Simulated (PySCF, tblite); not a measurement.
**C6H14BOP: geometry, infrared bands and NMR shifts**

Aim: predict the infrared bands and NMR shifts of C6H14BOP (`CCCB(P)CC(C)=O`).

The runs use tblite 0.8.0 and PySCF 2.14.0, with density-fitted response routines of our own; the level of theory stands in each step. All values are computed, except where a source is named. Atoms are numbered from 0 throughout.

**1. The starting structure**

23 atoms, charge 0, multiplicity 1; geometry from: force field or distance geometry start.

Bonds of the start (Å): C0–C1 1.49, C1–C2 1.52, C2–B3 1.60, B3–P4 1.94, B3–C5 1.58, C5–C6 1.48, C6–C7 1.50, C6–O8 1.20, C0–H9 1.09, C0–H10 1.11, C0–H11 1.14, C1–H12 1.13, C1–H13 1.10, C2–H14 1.12, C2–H15 1.12, P4–H16 1.46, P4–H17 1.44, C5–H18 1.13, C5–H19 1.12, C7–H20 1.09, C7–H21 1.11, C7–H22 1.12.

**2. Relaxing the molecule with GFN2-xTB**

What the job is given:

```
{"job": {"kind": "relax", "xc": "GFN2-xTB", "basis": "xTB"}, "charge": 0, "multiplicity": 1}
C     -2.924700     0.265100    -0.629800
C     -2.604300    -0.507500     0.606100
C     -1.260400    -0.048300     1.139000
B     -0.086400    -0.250600     0.064100
P     -0.026300    -2.044500    -0.683000
C      1.232100     0.563300     0.372800
C      2.275400     0.431400    -0.670700
C      3.560500     1.178300    -0.451800
O      2.185700    -0.232700    -1.670100
H     -2.619300    -0.215000    -1.561500
H     -2.544700     1.306400    -0.578500
H     -4.055100     0.393500    -0.702900
H     -2.577300    -1.607200     0.361200
H     -3.413200    -0.351200     1.338000
H     -0.951700    -0.598500     2.058600
H     -1.272500     1.044200     1.401400
H     -0.338100    -3.035700     0.346800
H      1.203300    -2.336600    -1.364000
H      0.904200     1.646000     0.396400
H      1.595300     0.374000     1.414200
H      3.693900     2.023000    -1.128900
H      3.614000     1.563100     0.585800
H      4.404900     0.466600    -0.633100
```

Command:

```console
$ OMP_NUM_THREADS=1 python probes_run.py task.json out
```

This one command runs all jobs of the session in turn.

The log of the run:

```text
step      E/eV     max force
  0    -754.40867    3.330
  1    -754.82983    2.501
  2    -755.13584    1.313
  3    -755.30314    1.458
  4    -755.40828    0.831
  5    -755.45620    0.594
  6    -755.49903    0.509
  7    -755.53102    0.587
  8    -755.55662    0.432
  9    -755.57296    0.315
 10    -755.58401    0.252
 11    -755.59382    0.299
 12    -755.60563    0.365
 13    -755.61852    0.324
 14    -755.62968    0.220
 15    -755.63833    0.215
 16    -755.64564    0.211
 17    -755.65144    0.218
 18    -755.65651    0.189
 19    -755.66248    0.184
 20    -755.67111    0.250
 21    -755.68402    0.292
 22    -755.69920    0.279
 23    -755.71219    0.296
 24    -755.72388    0.245
 25    -755.73535    0.297
 26    -755.74309    0.279
 27    -755.74947    0.205
 28    -755.75436    0.144
 29    -755.75966    0.166
 30    -755.76247    0.162
 31    -755.76676    0.114
 32    -755.76990    0.105
 33    -755.77254    0.121
 34    -755.77484    0.103
 35    -755.77633    0.084
 36    -755.77730    0.075
 37    -755.77821    0.078
 38    -755.77931    0.086
 39    -755.78055    0.078
 40    -755.78179    0.075
 41    -755.78298    0.071
 42    -755.78423    0.097
 43    -755.78567    0.106
 44    -755.78724    0.100
 45    -755.78875    0.092
 46    -755.79011    0.075
 47    -755.79136    0.071
 48    -755.79250    0.066
 49    -755.79352    0.059
 50    -755.79435    0.061
 51    -755.79504    0.051
 52    -755.79560    0.044
 53    -755.79609    0.046
 54    -755.79648    0.041
 55    -755.79678    0.034
 56    -755.79698    0.033
 57    -755.79716    0.023
 58    -755.79728    0.020
 59    -755.79736    0.019
 60    -755.79743    0.020
 61    -755.79753    0.025
 62    -755.79765    0.026
 63    -755.79776    0.025
 64    -755.79785    0.019
 65    -755.79793    0.019
 66    -755.79801    0.021
 67    -755.79812    0.025
 68    -755.79825    0.024
 69    -755.79838    0.025
 70    -755.79852    0.027
 71    -755.79866    0.028
 72    -755.79881    0.034
 73    -755.79895    0.033
 74    -755.79908    0.026
 75    -755.79919    0.024
 76    -755.79929    0.022
 77    -755.79938    0.024
 78    -755.79947    0.020
 79    -755.79957    0.027
 80    -755.79970    0.028
 81    -755.79984    0.029
 82    -755.79998    0.028
 83    -755.80010    0.022
 84    -755.80024    0.031
 85    -755.80043    0.036
 86    -755.80067    0.048
 87    -755.80092    0.045
 88    -755.80115    0.047
 89    -755.80133    0.045
 90    -755.80153    0.033
 91    -755.80177    0.052
 92    -755.80204    0.048
 93    -755.80232    0.038
 94    -755.80261    0.039
 95    -755.80299    0.054
 96    -755.80330    0.064
 97    -755.80380    0.054
 98    -755.80423    0.048
 99    -755.80469    0.068
100    -755.80515    0.052
101    -755.80594    0.051
102    -755.80667    0.066
103    -755.80740    0.062
104    -755.80785    0.058
105    -755.80828    0.044
106    -755.80862    0.066
107    -755.80896    0.051
108    -755.80936    0.062
109    -755.80999    0.074
110    -755.81055    0.046
111    -755.81099    0.053
112    -755.81155    0.072
113    -755.81204    0.123
114    -755.81296    0.085
115    -755.81408    0.050
116    -755.81485    0.054
117    -755.81540    0.066
118    -755.81619    0.067
119    -755.81694    0.087
120    -755.81737    0.116
121    -755.81810    0.043
122    -755.81860    0.038
123    -755.81931    0.053
124    -755.82002    0.055
125    -755.82063    0.051
126    -755.82122    0.057
127    -755.82201    0.059
128    -755.82288    0.068
129    -755.82393    0.074
130    -755.82492    0.082
131    -755.82583    0.067
132    -755.82689    0.091
133    -755.82836    0.116
134    -755.82993    0.085
135    -755.83134    0.058
136    -755.83223    0.066
137    -755.83320    0.063
138    -755.83449    0.102
139    -755.83615    0.104
140    -755.83754    0.090
141    -755.83875    0.064
142    -755.83997    0.072
143    -755.84204    0.079
144    -755.84390    0.094
145    -755.84550    0.088
146    -755.84648    0.085
147    -755.84756    0.093
148    -755.84871    0.071
149    -755.84985    0.061
150    -755.85041    0.059
151    -755.85091    0.067
152    -755.85147    0.050
153    -755.85207    0.045
154    -755.85251    0.048
155    -755.85282    0.033
156    -755.85311    0.041
157    -755.85348    0.038
158    -755.85396    0.046
159    -755.85445    0.054
160    -755.85481    0.038
161    -755.85505    0.043
162    -755.85526    0.041
163    -755.85545    0.028
164    -755.85558    0.018
165    -755.85564    0.016
166    -755.85568    0.014
167    -755.85571    0.012
168    -755.85575    0.014
169    -755.85580    0.016
170    -755.85585    0.017
171    -755.85590    0.014
172    -755.85594    0.013
173    -755.85600    0.017
174    -755.85608    0.024
175    -755.85619    0.026
176    -755.85630    0.020
177    -755.85641    0.020
178    -755.85650    0.020
179    -755.85661    0.021
180    -755.85674    0.023
181    -755.85688    0.027
182    -755.85703    0.026
183    -755.85717    0.026
184    -755.85731    0.022
185    -755.85743    0.021
186    -755.85754    0.020
187    -755.85763    0.017
188    -755.85772    0.021
189    -755.85781    0.019
190    -755.85791    0.021
191    -755.85798    0.016
192    -755.85802    0.014
193    -755.85804    0.011
194    -755.85807    0.009
```

Step by step: (not every step is listed)

| step | energy from step 0 (eV) | largest force (eV/Å) |
| --- | --- | --- |
| 0 | 0.0000 | 3.3303 |
| 1 | -0.4212 | 2.5011 |
| 2 | -0.7272 | 1.3133 |
| 3 | -0.8945 | 1.4582 |
| 4 | -0.9996 | 0.8314 |
| 5 | -1.0475 | 0.5936 |
| 6 | -1.0904 | 0.5090 |
| 7 | -1.1223 | 0.5874 |
| 8 | -1.1479 | 0.4323 |
| 26 | -1.3344 | 0.2794 |
| 44 | -1.3786 | 0.0998 |
| 62 | -1.3890 | 0.0263 |
| 80 | -1.3910 | 0.0285 |
| 98 | -1.3956 | 0.0480 |
| 116 | -1.4062 | 0.0536 |
| 134 | -1.4213 | 0.0847 |
| 152 | -1.4428 | 0.0505 |
| 170 | -1.4472 | 0.0175 |
| 188 | -1.4490 | 0.0212 |
| 189 | -1.4491 | 0.0193 |
| 190 | -1.4492 | 0.0210 |
| 191 | -1.4493 | 0.0165 |
| 192 | -1.4493 | 0.0140 |
| 193 | -1.4494 | 0.0110 |
| 194 | -1.4494 | 0.0093 |

Distances of close pairs at the start and the end, largest changes first:

| bond | before (Å) | after (Å) | change (Å) |
| --- | --- | --- | --- |
| P4–H16 | 1.463 | 1.390 | -0.073 |
| B3–P4 | 1.944 | 1.876 | -0.068 |
| P4–H17 | 1.436 | 1.378 | -0.058 |
| C0–H11 | 1.140 | 1.088 | -0.053 |
| C5–H18 | 1.132 | 1.091 | -0.041 |
| C1–H12 | 1.127 | 1.092 | -0.035 |
| C7–H22 | 1.119 | 1.087 | -0.032 |
| C0–C1 | 1.492 | 1.523 | +0.031 |

The next job starts from the end point, and lists it.

**3. Vibrational analysis with GFN2-xTB**

What the job is given:

```
{"job": {"kind": "ir", "xc": "GFN2-xTB", "basis": "xTB"}, "charge": 0, "multiplicity": 1}
C     -2.598305     0.363167    -0.871401
C     -2.537201    -0.291520     0.502640
C     -1.199994    -0.011600     1.198125
B      0.096442    -0.609226     0.513811
P      0.094603    -2.015519    -0.727826
C      1.497202     0.114049     0.755798
C      2.254306     0.227924    -0.543959
C      3.013981     1.511776    -0.743976
O      2.243208    -0.653016    -1.370272
H     -1.802698    -0.025386    -1.506421
H     -2.477588     1.441830    -0.787400
H     -3.551890     0.159528    -1.352950
H     -2.673451    -1.369626     0.391838
H     -3.356596     0.085368     1.120848
H     -1.247288    -0.429259     2.211579
H     -1.106375     1.069965     1.339212
H     -0.906915    -2.797911    -0.165824
H      1.128570    -2.784298    -0.239819
H      1.438948     1.082449     1.253842
H      2.108283    -0.537449     1.389303
H      2.311960     2.343585    -0.756591
H      3.705087     1.665867     0.082285
H      3.560957     1.486285    -1.682763
```

The log of the run:

```text
mode    cm-1     km/mol
  1     -22.6      0.12
  2      43.0      3.49
  3      55.9      3.77
  4     109.8      1.58
  5     128.1      1.27
  6     152.1      5.88
  7     172.8      5.48
  8     234.9      0.20
  9     254.9      4.36
 10     299.4      1.25
 11     330.6     11.01
 12     357.2      3.34
 13     367.4      4.69
 14     445.9      3.65
 15     488.3      9.12
 16     530.2     24.69
 17     573.7     25.39
 18     633.2     20.85
 19     713.8      0.84
 20     767.0     16.62
 21     788.1     65.01
 22     835.2      6.58
 23     868.5      5.95
 24     926.8     46.27
 25     938.2      6.65
 26     972.4     13.17
 27    1002.3     44.82
 28    1029.2     38.88
 29    1053.1     50.46
 30    1070.7     43.89
 31    1095.3     67.50
 32    1127.0     18.29
 33    1144.8     55.80
 34    1163.9     60.72
 35    1194.4     10.57
 36    1247.3     27.49
 37    1262.1    150.17
 38    1325.6      4.42
 39    1343.0      2.82
 40    1365.4     35.01
 41    1413.8      3.40
 42    1435.8      9.70
 43    1451.1      9.34
 44    1458.4      7.18
 45    1464.6      5.66
 46    1491.6      0.37
 47    1498.1      1.61
 48    1500.9      2.74
 49    1744.0    249.52
 50    2289.4    154.45
 51    2407.4    140.11
 52    2913.7     33.81
 53    2934.9      9.53
 54    2945.1     20.12
 55    2956.3     73.60
 56    2975.4     34.59
 57    2989.2     39.52
 58    3010.9     58.77
 59    3021.8      7.19
 60    3022.8     49.54
 61    3029.2      6.92
 62    3036.6     38.20
 63    3055.3     12.08
```

Which atoms move in the most intense modes:

| cm⁻¹ | km/mol | atoms |
| --- | --- | --- |
| 788 | 65.0 | B3 20 %, C5 15 %, C2 14 %, H19 12 % |
| 1095 | 67.5 | B3 16 %, H15 16 %, H13 11 % |
| 1164 | 60.7 | C6 40 %, H22 14 %, H18 12 % |
| 1262 | 150.2 | H18 47 %, C5 21 %, C6 15 % |
| 1744 | 249.5 | C6 62 %, O8 36 % |
| 2289 | 154.4 | H16 89 % |
| 2407 | 140.1 | H17 89 % |
| 2956 | 73.6 | H13 61 %, H15 18 % |

**4. Shielding tensors: PBE0/pcSseg-1**

Same as in step 3 but for these lines:

```diff
@@ -1,2 +1,2 @@
-{"job": {"kind": "ir", "xc": "GFN2-xTB", "basis": "xTB"}, "charge": 0, "multiplicity": 1}
+{"job": {"kind": "nmr", "xc": "PBE0", "basis": "pcSseg-1"}, "charge": 0, "multiplicity": 1}
 C     -2.598305     0.363167    -0.871401
```

Method: GIAO PBE0/pcSseg-1 NMR shielding, non-relativistic, gas phase.

The log of the run:

```text
coarse grid: 18992 points
cycle   1  E = -677.6804971418  dE =  9.687e-01  |g| = 8.544e-01  |ddm| = 4.131e+00
cycle   2  E = -677.3070407236  dE =  3.735e-01  |g| = 1.630e+00  |ddm| = 2.445e+00
cycle   3  E = -677.8274507310  dE = -5.204e-01  |g| = 2.364e-01  |ddm| = 1.886e+00
cycle   4  E = -677.8397998650  dE = -1.235e-02  |g| = 5.861e-02  |ddm| = 2.464e-01
cycle   5  E = -677.8405658999  dE = -7.660e-04  |g| = 1.644e-02  |ddm| = 7.660e-02
cycle   6  E = -677.8406385651  dE = -7.267e-05  |g| = 4.774e-03  |ddm| = 2.571e-02
cycle   7  E = -677.8406445166  dE = -5.952e-06  |g| = 1.149e-03  |ddm| = 6.474e-03
final grid: 176800 points
cycle   8  E = -677.9034016561  dE = -4.602e-05  |g| = 1.393e-02  |ddm| = 4.453e-02
cycle   9  E = -677.9033166254  dE =  8.503e-05  |g| = 2.501e-02  |ddm| = 2.983e-02
cycle  10  E = -677.9034413395  dE = -1.247e-04  |g| = 3.403e-03  |ddm| = 2.143e-02
cycle  11  E = -677.9034437446  dE = -2.405e-06  |g| = 2.542e-04  |ddm| = 2.878e-03
cycle  12  E = -677.9034437599  dE = -1.532e-08  |g| = 1.188e-04  |ddm| = 5.538e-04
cycle  13  E = -677.9034437638  dE = -3.869e-09  |g| = 3.288e-05  |ddm| = 1.826e-04
cycle  14  E = -677.9034437641  dE = -2.906e-10  |g| = 6.427e-06  |ddm| = 3.993e-05
converged SCF energy = -677.9034437641

GIAO shielding tensors (ppm)
atom      isotropic    diamagn.    paramagn.     s11        s22        s33       span
  0 C      167.795     249.326     -81.531    154.832    163.596    184.956     30.124
  1 C      164.057     247.318     -83.261    159.307    163.885    168.980      9.672
  2 C      148.297     253.010    -104.713    130.383    149.527    164.982     34.599
  3 B        3.797     193.366    -189.569    -83.304    -22.672    117.366    200.670
  4 P      526.338     968.738    -442.400    448.708    521.430    608.877    160.169
  5 C      133.824     258.959    -125.135     99.460    137.764    164.249     64.790
  6 C      -25.760     251.628    -277.388   -112.081    -70.156    104.958    217.039
  7 C      151.256     251.586    -100.329    130.509    132.100    191.160     60.652
  8 O     -320.520     405.582    -726.102   -873.101   -414.941    326.483   1199.584
  9 H       30.509      31.911      -1.403     24.885     31.269     35.372     10.487
 10 H       31.241      31.404      -0.163     27.539     29.154     37.029      9.490
 11 H       30.626      28.504       2.121     26.334     27.358     38.185     11.850
 12 H       29.728      31.749      -2.021     26.322     28.623     34.239      7.916
 13 H       30.020      29.527       0.493     24.959     28.312     36.788     11.829
 14 H       30.081      31.936      -1.855     25.585     28.873     35.786     10.202
 15 H       30.085      34.549      -4.464     25.863     30.035     34.357      8.494
 16 H       28.989      31.668      -2.679     23.209     28.403     35.354     12.146
 17 H       29.116      31.350      -2.234     23.833     27.329     36.185     12.352
 18 H       28.515      36.101      -7.585     25.934     28.057     31.555      5.621
 19 H       29.040      32.517      -3.477     26.192     28.103     32.827      6.635
 20 H       29.561      30.936      -1.375     26.640     29.689     32.354      5.714
 21 H       29.301      28.035       1.265     26.323     28.865     32.714      6.391
 22 H       29.659      27.748       1.911     25.967     27.896     35.115      9.148
```

It took 56 s on 1 thread of Arm Neoverse V1, shared host; peak memory 1.1 GiB.

The references, computed at this level on geometries of the same kind, shield at (ppm): ¹H TMS 31.72, ¹³C TMS 186.9, ¹⁷O H2O 336.1, ³¹P H3PO4 318.4, ¹¹B BF3·OEt2 100.1. Their shielding less the atom's gives the shift. The references are single molecules in the gas phase, so shifts against H2O, NH3, PH3, H3PO4 or CFCl3 are not on the usual liquid scales and can be off by tens of ppm. Atoms listed in one row are averaged.

| atoms | environment | σ (ppm) | δ (ppm) | δ scaled to CDCl3 |
| --- | --- | --- | --- | --- |
| C6 | ketone carbonyl carbon | -25.8 | 212.7 | 205.7 |
| C5 | sp3 CH2 bonded to B, α to a carbonyl | 133.8 | 53.1 | 49.9 |
| C2 | sp3 CH2 bonded to B | 148.3 | 38.6 | 35.8 |
| C7 | methyl carbon α to a carbonyl | 151.3 | 35.7 | 32.9 |
| C1 | sp3 CH2 | 164.1 | 22.9 | 20.4 |
| C0 | methyl carbon | 167.8 | 19.1 | 16.8 |
| H18, H19 | hydrogen on an sp3 CH2 bonded to B, α to a carbonyl | 28.78 | 2.94 | 2.88 |
| H16, H17 | hydrogen on a phosphorus bonded to B | 29.05 | 2.66 | – |
| H20, H21, H22 | hydrogen on a methyl carbon α to a carbonyl | 29.51 | 2.21 | 2.19 |
| H12, H13 | hydrogen on an sp3 CH2 | 29.87 | 1.84 | 1.84 |
| H14, H15 | hydrogen on an sp3 CH2 bonded to B | 30.08 | 1.63 | 1.65 |
| H9, H10, H11 | hydrogen on a methyl carbon | 30.79 | 0.93 | 0.98 |
| B3 | boron bonded to 2 C, P | 3.8 | 96.3 | – |
| P4 | phosphorus bonded to B, 2 H | 526.3 | -208.0 | – |
| O8 | ketone oxygen | -320.5 | 656.6 | – |

The scaled column applies a straight-line fit of computed shieldings to shifts measured in CDCl3 (root-mean-square error 0.16 ppm for H, 1.9 ppm for C).

Charges from the same density, by scheme (e):

| atoms | Mulliken | IAO | Hirshfeld | ESP fit |
| --- | --- | --- | --- | --- |
| C0 | -0.29 | -0.42 | -0.12 | -0.16 |
| C1 | -0.26 | -0.24 | -0.07 | 0.18 |
| C2 | -0.44 | -0.39 | -0.14 | -0.40 |
| B3 | 0.26 | 0.09 | 0.13 | 0.22 |
| P4 | 0.00 | 0.14 | 0.01 | -0.29 |
| C5 | -0.44 | -0.46 | -0.15 | -0.23 |
| C6 | 0.13 | 0.41 | 0.18 | 0.71 |
| C7 | -0.25 | -0.47 | -0.12 | -0.60 |
| O8 | -0.37 | -0.41 | -0.20 | -0.49 |

Mayer bond orders: C0–C1 1.05, C1–C2 1.06, C2–B3 1.00, B3–P4 1.26, B3–C5 0.93, C5–C6 0.97, C6–C7 1.02, C6–O8 1.97.

**5. Outcome**

```
                                                              quantity                                    value
                             strongest single infrared mode (GFN2-xTB)                    1744 cm⁻¹, 250 km/mol
                                          zero-point energy (GFN2-xTB)                           117.9 kcal/mol
                                ¹³C shifts against TMS (PBE0/pcSseg-1)  212.7, 53.1, 38.6, 35.7, 22.9, 19.1 ppm
¹H shifts against TMS (PBE0/pcSseg-1, means over atoms taken as alike)   2.94, 2.66, 2.21, 1.84, 1.63, 0.93 ppm
                           ¹¹B shifts against BF3·OEt2 (PBE0/pcSseg-1)                                 96.3 ppm
                              ³¹P shifts against H3PO4 (PBE0/pcSseg-1)                               -208.0 ppm
                                ¹⁷O shifts against H2O (PBE0/pcSseg-1)                                656.6 ppm
```

**Reading.** Relaxing lowered the energy by 1.449 eV in 194 steps; the close pair that moved most is P4–H16, from 1.463 to 1.390 Å. The lowest mode is imaginary (23i cm⁻¹), so the xTB geometry is not a minimum. The strongest single mode, at 1744 cm⁻¹, moves mainly C6 and O8. Unscaled tight-binding wavenumbers are off by several per cent, some by more. Its intensities can rank the bands wrongly. C6 (ketone carbonyl carbon) lies farthest downfield among carbon, at 212.7 ppm; the double bond to the heteroatom, with no lone-pair donor beside it, deshields it most. H18, H19 (mean) (hydrogen on an sp3 CH2 bonded to B, α to a carbonyl) lies farthest downfield among hydrogen, at 2.94 ppm; α to C=O. At PBE0/pcSseg-1: Shielding is most anisotropic at O8 (span 1200 ppm, paramagnetic term -726 ppm).
